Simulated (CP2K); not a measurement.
# SnSiH4ClF (SMILES [F][SnH]([SiH3])[Cl]) at GFN2-xTB

Aim: the vertical ionisation energy of SnSiH4ClF at GFN2-xTB, from 2 runs. 

The calculation is run with CP2K 2026.2.

3 further runs of the same task are left out: 1 that didn't finish, 2 set aside as unsound or not needed. Runs told in other sessions of the task aren't counted.

### 1 The molecule

SnSiH4ClF: 8 atoms, total charge 0, spin state singlet. As SMILES, `[F][SnH]([SiH3])[Cl]`. Geometry: relaxed at PBE0-D4/def2-TZVP.

Bond lengths: F1–Sn2 1.922 Å, Sn2–Si3 2.562 Å, Sn2–Cl4 2.326 Å, Sn2–H5 1.703 Å, Si3–H6 1.483 Å, Si3–H7 1.483 Å, Si3–H8 1.481 Å. Some angles: F1–Sn2–Si3 106.4°, F1–Sn2–Cl4 104.0°, Si3–Sn2–Cl4 108.4°, F1–Sn2–H5 104.3°, Si3–Sn2–H5 125.0°, Cl4–Sn2–H5 106.7°, Sn2–Si3–H6 108.7°, Sn2–Si3–H7 107.9°, Sn2–Si3–H8 107.4°, H6–Si3–H7 110.5°.

### 2 The energy at GFN2-xTB

Contents of gas.inp:

```
&global
    project_name gas
    run_type ENERGY
    print_level MEDIUM
&end

&force_eval
    method QUICKSTEP
    &dft
        # Quickstep
        &qs
            method XTB
            eps_default 1.0E-10
            &xtb
                gfn_type TBLITE
                &tblite
                    method GFN2
                &end
                check_atomic_charges F
            &end
        &end
        # no periodic images
        &poisson
            periodic NONE
            poisson_solver ANALYTIC
        &end
        &scf
            scf_guess ATOMIC
            eps_scf 1.0E-06
            max_scf 150
            added_mos 8
            &diagonalization
                algorithm STANDARD
            &end
            &mixing
                method DIRECT_P_MIXING
                alpha 0.4
            &end
            &smear ON
                method FERMI_DIRAC
                electronic_temperature [K] 300
            &end
        &end
        &print
            &moments
                periodic F
                reference COM
                max_moment 1
            &end
            &mo ON
                energies T
                occupation_numbers T
                ndigits 6
                &each
                    qs_scf 0
                &end
                add_last NUMERIC
            &end
            &hirshfeld OFF
            &end
        &end
    &end
    &subsys
        &cell
            abc 12.2 12.1 12.7
            periodic NONE
        &end
        &coord
            F      4.005100     7.078200     6.634350
            Sn     5.678400     6.614800     5.808950
            Si     6.941900     5.160200     7.497950
            Cl     5.065800     5.282100     4.003150
            H      6.250500     8.083100     5.163350
            H      7.247000     5.978700     8.696850
            H      8.194900     4.696000     6.854250
            H      6.064600     4.016900     7.840250
        &end
    &end
&end
```

On the command line:

```
$ OMP_NUM_THREADS=1 cp2k.psmp gas.inp > gas.out
```

What it wrote:

```text
CP2K| version string:                                       CP2K version 2026.2
[...]
 GLOBAL| Method name                                                        CP2K
[...]
 GLOBAL| Run type                                                         ENERGY
[...]
                             - Atoms:                                          8
[...]
                             - Spherical basis functions:                     35
[...]
 Number of electrons:                                                         26
[...]
  *** SCF run converged in    30 steps ***
[...]
  Fermi energy:                                                -0.31451859313798
[...]
 TB_DIPOLE| Moment [Debye]          5.25914474      -1.50389844       3.53113701
 TB_DIPOLE| Derivative [a.u.]       0.00000000       0.00000000       0.00000000
[...]
 ENERGY| Total FORCE_EVAL ( QS ) energy [hartree]            -15.227103679348964
[...]
```

Wall time 1.3 s (1 thread of Intel Xeon Platinum 8488C (Sapphire Rapids), shared host); peak memory 0.19 GiB.

### 3 The doublet cation at the same level

Contents of run.inp:

```
&GLOBAL
    PROJECT run
    RUN_TYPE ENERGY
    PRINT_LEVEL MEDIUM
&END GLOBAL
&FORCE_EVAL
    METHOD Quickstep
    &DFT
        CHARGE 1
        MULTIPLICITY 2
        LSD T
        &QS
            METHOD XTB
            EPS_DEFAULT 1.0E-10
            &XTB
                GFN_TYPE TBLITE
                &TBLITE
                    METHOD GFN2
                &END TBLITE
                CHECK_ATOMIC_CHARGES F
            &END XTB
        &END QS
        # isolated system
        &POISSON
            PERIODIC NONE
            POISSON_SOLVER ANALYTIC
        &END POISSON
        # self-consistent field
        &SCF
            SCF_GUESS ATOMIC
            EPS_SCF 1.0E-06
            MAX_SCF 150
            ADDED_MOS 8
            &DIAGONALIZATION
                ALGORITHM STANDARD
            &END DIAGONALIZATION
            &MIXING
                METHOD DIRECT_P_MIXING
                ALPHA 0.4
            &END MIXING
            &SMEAR ON
                METHOD FERMI_DIRAC
                ELECTRONIC_TEMPERATURE [K] 300
                FIXED_MAGNETIC_MOMENT 1.0
            &END SMEAR
        &END SCF
        &PRINT
            &MOMENTS
                PERIODIC F
                REFERENCE COM
                MAX_MOMENT 1
            &END MOMENTS
            &MO ON
                ENERGIES T
                OCCUPATION_NUMBERS T
                NDIGITS 6
                &EACH
                    QS_SCF 0
                &END EACH
                ADD_LAST NUMERIC
            &END MO
            &HIRSHFELD OFF
            &END HIRSHFELD
        &END PRINT
    &END DFT
    # structure
    &SUBSYS
        # box in angstrom
        &CELL
            ABC [angstrom] 12.2 12.1 12.7
            PERIODIC NONE
        &END CELL
        &COORD
            F      4.005100     7.078200     6.634350
            Sn     5.678400     6.614800     5.808950
            Si     6.941900     5.160200     7.497950
            Cl     5.065800     5.282100     4.003150
            H      6.250500     8.083100     5.163350
            H      7.247000     5.978700     8.696850
            H      8.194900     4.696000     6.854250
            H      6.064600     4.016900     7.840250
        &END COORD
    &END SUBSYS
&END FORCE_EVAL
```

On the command line:

```
$ OMP_NUM_THREADS=1 cp2k.psmp run.inp > run.out
```

What it wrote:

```text
CP2K| version string:                                       CP2K version 2026.2
[...]
 GLOBAL| Method name                                                        CP2K
[...]
 GLOBAL| Run type                                                         ENERGY
[...]
                             - Atoms:                                          8
[...]
                             - Spherical basis functions:                     35
[...]
 Number of electrons:                                                         13
[...]
  *** SCF run converged in    33 steps ***
[...]
  Fermi energy:                                                -0.55257244043549
[...]
 TB_DIPOLE| Moment [Debye]          7.41163191      -3.00596535       4.80649053
 TB_DIPOLE| Derivative [a.u.]       0.00000000       0.00000000       0.00000000
[...]
 ENERGY| Total FORCE_EVAL ( QS ) energy [hartree]            -14.730389675239769
[...]
```

Run time: 1.4 s. Hardware: 1 thread of Intel Xeon Platinum 8488C (Sapphire Rapids), shared host; peak memory 0.19 GiB.

### 4 Summary of results

At GFN2-xTB:

| quantity | value |
| --- | --- |
| singlet SnSiH4ClF: total energy | -15.22710 Eh |
| singlet SnSiH4ClF: dipole moment (from atomic charges alone) | 6.51 D |
| singlet SnSiH4ClF: HOMO energy | -11.03 eV |
| singlet SnSiH4ClF: LUMO energy | -7.66 eV |
| singlet SnSiH4ClF: HOMO–LUMO gap | 3.37 eV |
| singlet SnSiH4ClF: dispersion energy | -14.23 kJ/mol |
| doublet cation: total energy | -14.73039 Eh |
| doublet cation: HOMO energy (highest over α and β) | -16.30 eV |
| doublet cation: LUMO energy (lowest over α and β) | -16.02 eV |
| doublet cation: dispersion energy | -11.75 kJ/mol |
| vertical ionisation energy (to the doublet cation) | 13.516 eV |

In words: The vertical ionisation energy comes to 13.52 eV (312 kcal/mol). xTB total energies overstate such differences by several eV unless an empirical shift is taken off; none is applied here. The dipole (singlet SnSiH4ClF) comes from point charges on the atoms alone, without atomic dipoles, so it is partial.
